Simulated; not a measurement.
A first try at a comparison of dispersion corrections of C3H9BN2, SMILES CC1CNBN1, using the program's Python interface.

The cells in order, each with its output:

In [1]:
```python
import dft as az
from ase import Atoms

atoms = Atoms(['C', 'C', 'C', 'N', 'B', 'N', 'H', 'H', 'H', 'H', 'H', 'H', 'H', 'H', 'H'], positions=[
    (1.8217, -0.3664, 0.0117),
    (0.4704, 0.2227, -0.3934),
    (-0.6278, -0.862, -0.4892),
    (-1.8969, -0.2769, -0.0598),
    (-1.4329, 0.9495, 0.6857),
    (0.0473, 1.2236, 0.5868),
    (2.1357, -1.1393, -0.7218),
    (1.7594, -0.8265, 1.0213),
    (2.5904, 0.4351, 0.0317),
    (0.5835, 0.6988, -1.3969),
    (-0.7214, -1.2214, -1.5365),
    (-0.3756, -1.7394, 0.1524),
    (-2.3432, -0.9133, 0.6404),
    (-2.1696, 1.6395, 1.2997),
    (0.1588, 2.1758, 0.1679),
])
c3h9bn2 = az.Crystal.molecule_from_ase(atoms)
```

In [2]:
```python
model = c3h9bn2.calculation()
model = model.basis(gaussian='def2-SVP')
model = model.spin('collinear', total=3)
for name in ['r2scan', 'blyp']:
    for correction in ('d3bj', 'd4'):
        r = model.functional(name, dispersion=correction).run().report
        print(f'{name:8s} {correction:5s} total {r["free_energy_ev"]:.5f} eV, of which dispersion {1000 * r["dispersion"]["energy"]["ev"]:.2f} meV')
```
```text
Traceback (most recent call last):
  File "<cell 2>", line 6, in <module>
    r = model.functional(name, dispersion=correction).run().report
        ~~~~~~~~~~~~~~~~~~~~~~~~~~~~~~~~~~~~~~~~~~~~~~~~~^^
  ...
dft.GaussianBasisError: a molecule whose nuclei and cores have a total charge of 46 cannot have a net charge of 0 together with 3 unpaired electrons
```

Find the fault and give the corrected session.

The fault: the count of unpaired electrons doesn't fit the count of electrons. The change:

```diff
--- before
+++ after
@@
 # %%
-model = c3h9bn2.calculation()
-model = model.basis(gaussian='def2-SVP')
-model = model.spin('collinear', total=3)
+model = c3h9bn2.calculation().basis(gaussian='def2-SVP')
 for name in ['r2scan', 'blyp']:
```

Run as a notebook:

(earlier cells as before)

```python
model = c3h9bn2.calculation().basis(gaussian='def2-SVP')
for name in ['r2scan', 'blyp']:
    for correction in ('d3bj', 'd4'):
        r = model.functional(name, dispersion=correction).run().report
        print(f'{name:8s} {correction:5s} total {r["free_energy_ev"]:.5f} eV, of which dispersion {1000 * r["dispersion"]["energy"]["ev"]:.2f} meV')
```

    DeckWarning: the engine holds no damping parameters fitted to this dispersion correction and functional, so the run takes those fitted to r2scan beside the three-body term, which d3bj leaves out (hamiltonian.dispersion, under Limitations)
    r2scan   d3bj  total -6905.92149 eV, of which dispersion -93.67 meV
    r2scan   d4    total -6905.90915 eV, of which dispersion -81.33 meV
    blyp     d3bj  total -6907.14942 eV, of which dispersion -681.14 meV
    blyp     d4    total -6907.17651 eV, of which dispersion -708.23 meV

What to keep in mind:
- Total energies depend on the basis set; only differences at equal settings carry meaning.
- Warnings are shown shortened and without file and line.
- The geometry is a force-field or estimated start, not a minimum of this method, and the basis set is short of its limit. D4 holds the three-body term, and d3bj doesn't.
- A dispersion term here runs with damping parameters fitted for another variant or functional.
- The whole script took 25 s on 1 thread of Arm Neoverse V1 (shared host), peak memory 0.26 GiB.
